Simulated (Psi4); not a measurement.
# C6H10O2 (methylacetylacetone): PBE/def2-TZVP (density fitting), part 2 of 2

Psi4 1.11. The steps go on from the part before.

**3. The doublet cation: energy and gradient at UPBE/def2-TZVP (density fitting)**

c6h10o2.xyz

```xyz
18
C6H10O2
C     -2.064270    -0.548380     0.405820
C     -0.660470    -0.569390     0.933390
O     -0.283020    -1.383580     1.738680
C      0.316680     0.461920     0.363990
C     -0.301010     1.815310     0.062890
C      0.897850    -0.188120    -0.894740
C      2.063670    -1.103420    -0.677690
O      0.414150     0.017210    -1.979130
H     -2.057240    -0.510230    -0.686790
H     -2.599020    -1.428940     0.755840
H     -2.580110     0.351950     0.750390
H      1.115010     0.538790     1.105930
H      0.473010     2.519890    -0.246760
H     -0.797050     2.226010     0.944540
H     -1.021600     1.745290    -0.751330
H      2.276980    -1.669410    -1.582530
H      1.867290    -1.770710     0.165460
H      2.939140    -0.504170    -0.407970
```

job.py

```python
import psi4

psi4.set_memory(2200000000)
psi4.set_num_threads(1)
psi4.core.set_output_file('run.log', False)

with open('c6h10o2.xyz') as f:
    atoms = ''.join(f.readlines()[2:])
geom = psi4.geometry('1 2\n' + atoms + 'symmetry c1\nno_reorient\nno_com')

options = {'basis': 'def2-TZVP', 'reference': 'uks', 'puream': True, 'e_convergence': 1e-09, 'd_convergence': 1e-08, 'scf_type': 'df', 'dft_radial_points': 99, 'dft_spherical_points': 590, 'maxiter': 100}
psi4.set_options(options)

E, wfn = psi4.gradient('pbe', molecule=geom, return_wfn=True)
psi4.oeprop(wfn, 'MULLIKEN_CHARGES', 'QUADRUPOLE', 'WIBERG_LOWDIN_INDICES', title='PBE')
print('gradient / Eh bohr^-1')
print(E.np.round(6))
print(f'energy = {wfn.energy():.10f} Eh')
```

Run with:

```
$ python job.py
```

run.log:

```text
gradient() will perform analytic gradient computation.

   => Loading Basis Set <=

    Name: DEF2-TZVP
    Role: ORBITAL
    Keyword: BASIS

         ---------------------------------------------------------
                                   SCF
                              UKS Reference
                        1 Threads,   2098 MiB Core
         ---------------------------------------------------------

  ==> Geometry <==

    Molecular point group: c1
    Full point group: C1

    Geometry (in Angstrom), charge = 1, multiplicity = 2:

       Center              X                  Y                   Z               Mass
    ------------   -----------------  -----------------  -----------------  -----------------
         C           -2.064270000000    -0.548380000000     0.405820000000    12.000000000000
         C           -0.660470000000    -0.569390000000     0.933390000000    12.000000000000
         O           -0.283020000000    -1.383580000000     1.738680000000    15.994914619570
[... 14 lines of this table left out ...]
         H            2.939140000000    -0.504170000000    -0.407970000000     1.007825032230

  Running in c1 symmetry.

  Rotational constants: A =      0.08323  B =      0.05833  C =      0.04629 [cm^-1]
  Rotational constants: A =   2495.13936  B =   1748.72269  C =   1387.88905 [MHz]
  Nuclear repulsion =  383.779186210406749

  Charge       = 1
  Multiplicity = 2
  Electrons    = 61
  Nalpha       = 31
  Nbeta        = 30

  ==> Algorithm <==

  SCF Algorithm Type is DF.
  DIIS enabled.
  MOM disabled.
  Fractional occupation disabled.
  Guess Type is SAD.
  Energy threshold   = 1.00e-09
  Density threshold  = 1.00e-08
  Integral threshold = 1.00e-12

  ==> Primary Basis <==

  Basis Set: DEF2-TZVP
    Blend: DEF2-TZVP
    Number of shells: 128
    Number of basis functions: 308
    Number of Cartesian functions: 348
    Spherical Harmonics?: true
    Max angular momentum: 3

  ==> DFT Potential <==

   => LibXC <=

    Version 7.1.2

   => Composite Functional: PBE <=

    PBE GGA Exchange-Correlation Functional

    Deriv               =              1
    GGA                 =           TRUE
    Meta                =          FALSE

    Exchange Hybrid     =          FALSE
    MP2 Hybrid          =          FALSE

   => Exchange Functionals <=

    1.0000     XC_GGA_X_PBE

   => Correlation Functionals <=

    1.0000     XC_GGA_C_PBE

   => LibXC Density Thresholds  <==

    XC_GGA_C_PBE:  1.00E-12
    XC_GGA_X_PBE:  1.00E-15

   => Molecular Quadrature <=

    Radial Scheme          =       TREUTLER
    Pruning Scheme         =           NONE
    Nuclear Scheme         =       TREUTLER

    Blocking Scheme        =         OCTREE
    BS radius alpha        =              1
    Pruning alpha          =              1
    Radial Points          =             99
    Spherical Points       =            590
    Total Points           =         972421
    Total Blocks           =           6618
    Max Points             =            256
    Max Functions          =            293
    Weights Tolerance      =       1.00E-15

   => Loading Basis Set <=

    Name: (DEF2-TZVP AUX)
    Role: JKFIT
    Keyword: DF_BASIS_SCF

  ==> Integral Setup <==

  DFHelper Memory: AOs need 0.554 GiB; user supplied 0.554 GiB.
  SCF_SUBTYPE=INCORE selected. In-core MEM_DF algorithm will be used.
  Using in-core AOs.

  ==> MemDFJK: Density-Fitted J/K Matrices <==

    J tasked:                   Yes
    K tasked:                    No
    wK tasked:                   No
    Memory [MiB]:               566
    Algorithm:                 Core
    Schwarz Cutoff:           1E-12
    Mask sparsity (%):       4.4991
    Fitting Condition:        1E-10

   => Auxiliary Basis Set <=

  Basis Set: (DEF2-TZVP AUX)
    Blend: DEF2-UNIVERSAL-JKFIT
    Number of shells: 260
    Number of basis functions: 784
    Number of Cartesian functions: 920
    Spherical Harmonics?: true
    Max angular momentum: 4

  Cached 16.7% of DFT collocation blocks in 0.972 [GiB].

  Minimum eigenvalue in the overlap matrix is 1.6868603708E-04.
  Reciprocal condition number of the overlap matrix is 1.6815292158E-05.
    Using symmetric orthogonalization.

  ==> Pre-Iterations <==

  SCF Guess: Superposition of Atomic Densities via on-the-fly atomic UHF (no occupation information).

   -------------------------
    Irrep   Nso     Nmo
   -------------------------
     A        308     308
   -------------------------
    Total     308     308
   -------------------------

  ==> Iterations <==

                           Total Energy        Delta E     RMS |[F,P]|

   @DF-UKS iter SAD:  -383.99076908767728   -3.83991e+02   0.00000e+00
   @DF-UKS iter   1:  -383.67977177290538    3.10997e-01   4.19081e-03 ADIIS/DIIS
   @DF-UKS iter   2:  -382.61940588756920    1.06037e+00   5.76048e-03 ADIIS/DIIS
   @DF-UKS iter   3:  -383.95998167779709   -1.34058e+00   3.34483e-03 ADIIS/DIIS
   @DF-UKS iter   4:  -384.25500611885451   -2.95024e-01   2.06989e-03 ADIIS/DIIS
   @DF-UKS iter   5:  -384.34276300094768   -8.77569e-02   1.58483e-03 ADIIS/DIIS
   @DF-UKS iter   6:  -384.42434632010981   -8.15833e-02   8.39929e-04 ADIIS/DIIS
   @DF-UKS iter   7:  -384.43974737469853   -1.54011e-02   6.30188e-04 ADIIS/DIIS
   @DF-UKS iter   8:  -384.45859466668821   -1.88473e-02   3.45186e-04 ADIIS/DIIS
   @DF-UKS iter   9:  -384.46580814109018   -7.21347e-03   6.15418e-05 DIIS
   @DF-UKS iter  10:  -384.46587296127211   -6.48202e-05   4.79283e-05 DIIS
   @DF-UKS iter  11:  -384.46599591103285   -1.22950e-04   1.53863e-05 DIIS
   @DF-UKS iter  12:  -384.46600910325435   -1.31922e-05   4.83233e-06 DIIS
   @DF-UKS iter  13:  -384.46601038631258   -1.28306e-06   1.58731e-06 DIIS
   @DF-UKS iter  14:  -384.46601052529809   -1.38986e-07   1.97813e-07 DIIS
   @DF-UKS iter  15:  -384.46601052375354    1.54455e-09   2.87880e-07 DIIS
   @DF-UKS iter  16:  -384.46601052592217   -2.16863e-09   1.67077e-07 DIIS
   @DF-UKS iter  17:  -384.46601052700032   -1.07815e-09   5.79751e-08 DIIS
   @DF-UKS iter  18:  -384.46601052719791   -1.97588e-10   1.31776e-08 DIIS
   @DF-UKS iter  19:  -384.46601052720501   -7.10543e-12   7.14318e-09 DIIS
  Energy and wave function converged.
[... 8 lines left out ...]
   @Spin Contamination Metric:   4.137758166E-03
   @S^2 Expected:                7.500000000E-01
   @S^2 Observed:                7.541377582E-01
   @S   Expected:                5.000000000E-01
   @S   Observed:                5.000000000E-01
[... 38 lines left out ...]
    Final Occupation by Irrep:
[... 6 lines left out ...]
  @DF-UKS Final Energy:  -384.46601052720501
[... 3 lines left out ...]
    Nuclear Repulsion Energy =            383.7791862104067491
    One-Electron Energy =               -1270.3100868900214664
    Two-Electron Energy =                 554.7350290548530438
    DFT Exchange-Correlation Energy =     -52.6701389024433908
    Empirical Dispersion Energy =           0.0000000000000000
    VV10 Nonlocal Energy =                  0.0000000000000000
    Total Energy =                       -384.4660105272050146
[... 23 lines left out ...]
 Dipole X            :         -3.9533145            4.1198864            0.1665719
 Dipole Y            :         19.3326263          -19.3223929            0.0102333
 Dipole Z            :          1.5323691           -1.3508896            0.1814795
[... 103 lines left out ...]
    Weights Tolerance      =       1.00E-15
[... 23 lines left out ...]
 Dipole X            :         -3.9533145            4.1198864            0.1665719
 Dipole Y            :         19.3326263          -19.3223929            0.0102333
 Dipole Z            :          1.5323691           -1.3508896            0.1814795
[... 18 lines left out ...]
   Total alpha = 31.00000, Total beta = 30.00000, Total charge =  1.00000

  Wiberg Bond Indices using Orthogonal Lowdin Orbitals:

  Total Bond Index:
  Irrep: 1 Size: 18 x 18

                 1                   2                   3                   4                   5

    1     0.00000000000000     1.24451957349306     0.18639817637424     0.13728276255482     0.03923856337897
    2     1.24451957349306     0.00000000000000     2.55389848700553     1.03055298049381     0.13894645341580
    3     0.18639817637424     2.55389848700553     0.00000000000000     0.20552841140841     0.02444459211618
[... 14 lines of this table left out ...]
   18     0.00058982206879     0.00254221266882     0.00229655672082     0.00856620551844     0.00059251743412

                 6                   7                   8                   9                  10

    1     0.02856194616389     0.00635340847853     0.03060583621690     0.85001178008632     0.87345583247855
    2     0.18737831296483     0.03110830086714     0.07200878786929     0.09967591211923     0.09134993053933
    3     0.07387629804596     0.03373828667552     0.14596567536396     0.01580513053723     0.01085322425209
[... 14 lines of this table left out ...]
   18     0.10393420316134     0.84501621985884     0.01720928771900     0.00007022573476     0.00007020570875

                11                  12                  13                  14                  15

    1     0.84336041174420     0.00661820424560     0.00355178746779     0.00409263246988     0.00932637710353
    2     0.10065712143325     0.07854442529321     0.00920773756625     0.00882151775580     0.00566329411032
    3     0.01658917733702     0.01187057339181     0.00546870962955     0.00279913999440     0.00099592874022
[... 14 lines of this table left out ...]
   18     0.00003575815159     0.00171692569618     0.00012813946520     0.00002496965749     0.00005179007482

                16                  17                  18

    1     0.00031124459955     0.00058387602587     0.00058982206879
    2     0.00152919313890     0.00583414695037     0.00254221266882
    3     0.00165897405453     0.00704060127184     0.00229655672082
[... 14 lines of this table left out ...]
   18     0.02953061296832     0.03056571245097     0.00000000000000

  Alpha Contribution:
  Irrep: 1 Size: 18 x 18

                 1                   2                   3                   4                   5

    1     0.00000000000000     0.64507547805421     0.09076567104950     0.06761721438935     0.01876253107452
    2     0.64507547805421     0.00000000000000     1.29985407075703     0.54275260312070     0.06888507412272
    3     0.09076567104950     1.29985407075703     0.00000000000000     0.08813697002837     0.00776644658954
[... 14 lines of this table left out ...]
   18     0.00016765365766     0.00094132323029     0.00034265209843     0.00423501691060     0.00025851242853

                 6                   7                   8                   9                  10

    1     0.01033260073772     0.00114497384524     0.00371322761336     0.42732797770932     0.43744194508713
    2     0.08644228088805     0.01172078980237     0.01530894832019     0.04886291246367     0.04592523618822
    3     0.01528610670419     0.00495837771517     0.00621395287997     0.00764320318679     0.00536544546831
[... 14 lines of this table left out ...]
   18     0.05246351649234     0.42292705479359     0.00911246491537     0.00002647623166     0.00002725712037

                11                  12                  13                  14                  15

    1     0.42321783535445     0.00338721508740     0.00142382265795     0.00187766173772     0.00464860289483
    2     0.05056990751609     0.03992808792904     0.00414560819580     0.00426499651347     0.00279783535841
    3     0.00881193246873     0.00616691735314     0.00106281591626     0.00038013346812     0.00027476460004
[... 14 lines of this table left out ...]
   18     0.00000729833945     0.00087984842601     0.00002991350572     0.00001489253847     0.00002599616305

                16                  17                  18

    1     0.00009718181026     0.00029005369898     0.00016765365766
    2     0.00063585607416     0.00300423068507     0.00094132323029
    3     0.00029169623829     0.00339326612152     0.00034265209843
[... 14 lines of this table left out ...]
   18     0.01494889631486     0.01552056010387     0.00000000000000

  Beta Contribution:
  Irrep: 1 Size: 18 x 18

                 1                   2                   3                   4                   5

    1     0.00000000000000     0.59944409543885     0.09563250532474     0.06966554816547     0.02047603230445
    2     0.59944409543885     0.00000000000000     1.25404441624850     0.48780037737311     0.07006137929308
    3     0.09563250532474     1.25404441624850     0.00000000000000     0.11739144138004     0.01667814552664
[... 14 lines of this table left out ...]
   18     0.00042216841114     0.00160088943853     0.00195390462239     0.00433118860784     0.00033400500558

                 6                   7                   8                   9                  10

    1     0.01822934542616     0.00520843463330     0.02689260860354     0.42268380237700     0.43601388739143
    2     0.10093603207678     0.01938751106477     0.05669983954909     0.05081299965556     0.04542469435111
    3     0.05859019134177     0.02877990896035     0.13975172248399     0.00816192735044     0.00548777878378
[... 14 lines of this table left out ...]
   18     0.05147068666900     0.42208916506525     0.00809682280363     0.00004374950310     0.00004294858837

                11                  12                  13                  14                  15

    1     0.42014257638976     0.00323098915821     0.00212796480984     0.00221497073215     0.00467777420869
    2     0.05008721391716     0.03861633736416     0.00506212937045     0.00455652124233     0.00286545875191
    3     0.00777724486830     0.00570365603866     0.00440589371329     0.00241900652628     0.00072116414018
[... 14 lines of this table left out ...]
   18     0.00002845981214     0.00083707727016     0.00009822595948     0.00001007711903     0.00002579391177

                16                  17                  18

    1     0.00021406278928     0.00029382232689     0.00042216841114
    2     0.00089333706474     0.00282991626530     0.00160088943853
    3     0.00136727781624     0.00364733515032     0.00195390462239
[... 14 lines of this table left out ...]
   18     0.01458171665345     0.01504515234710     0.00000000000000

  Atomic Valences:

 #  #
 Irrep: 1
      1:    4.264862234950479
      2:    5.662238387684945
      3:    3.299227942919313
      4:    5.038602896221659
      5:    4.327021564947315
      6:    5.667414546520519
      7:    4.259200144113968
      8:    3.306396785983645
      9:    1.051103454331579
     10:    1.049105874911463
     11:    1.046696528308313
     12:    1.037150711110034
     13:    1.050018125704103
     14:    1.052607451971299
     15:    1.065588455225505
     16:    1.048310623876226
     17:    1.052754414539925
     18:    1.042941365058244
```

On the terminal:

```text
gradient / Eh bohr^-1
[[ 0.003016  0.003402 -0.001998]
 [ 0.018542  0.009526  0.008223]
 [-0.005996 -0.00079  -0.006132]
 [-0.002591 -0.021893 -0.00654 ]
 [ 0.004615  0.003595 -0.000694]
 [-0.009579  0.017784  0.006524]
 [-0.003464  0.001445  0.001933]
 [ 0.004015 -0.005235  0.002334]
 [-0.001251 -0.000128  0.004544]
 [ 0.002386  0.00351  -0.001537]
 [ 0.000996 -0.004787 -0.002683]
 [-0.006605 -0.000392 -0.001768]
 [-0.004464 -0.003133 -0.000104]
 [-0.00011  -0.002563 -0.00464 ]
 [ 0.003469 -0.000881  0.003547]
 [-0.000422  0.001755  0.003817]
 [ 0.001104  0.002298 -0.003522]
 [-0.003668 -0.003514 -0.001307]]
energy = -384.4660105272 Eh
```


**4. What came out**

This closing draws on all 2 parts.

At PBE/def2-TZVP (density fitting):

| quantity | value |
| --- | --- |
| singlet C6H10O2: total energy | -384.78317 Eh |
| singlet C6H10O2: dipole moment | 1.40 D |
| singlet C6H10O2: HOMO energy | -5.72 eV |
| singlet C6H10O2: LUMO energy | -2.36 eV |
| singlet C6H10O2: HOMO–LUMO gap | 3.36 eV |
| doublet cation: total energy | -384.46601 Eh |
| doublet cation: HOMO energy (highest over α and β) | -11.99 eV |
| doublet cation: LUMO energy (lowest over α and β) | -11.53 eV |
| doublet cation: ⟨S²⟩ | 0.754 |
| doublet cation: largest force on an atom | 1.182 eV/Å |
| vertical ionisation energy (to the doublet cation) | 8.630 eV |

In words: The vertical ionisation energy comes to 8.63 eV (199 kcal/mol). −ε(HOMO) before ionisation, 5.72 eV, is 2.91 eV below this ionisation energy. Mulliken charges (doublet cation) run from -0.38 on C5 to +0.20 on H9.

Cost: of two timed runs behind this (inputs of 18 atoms), the shorter needed 6.9 min of wall time and the longer 16 min, on one thread of Intel Xeon Platinum 8259CL (Skylake/Cascade Lake). The hosts were shared, so the times are rough.
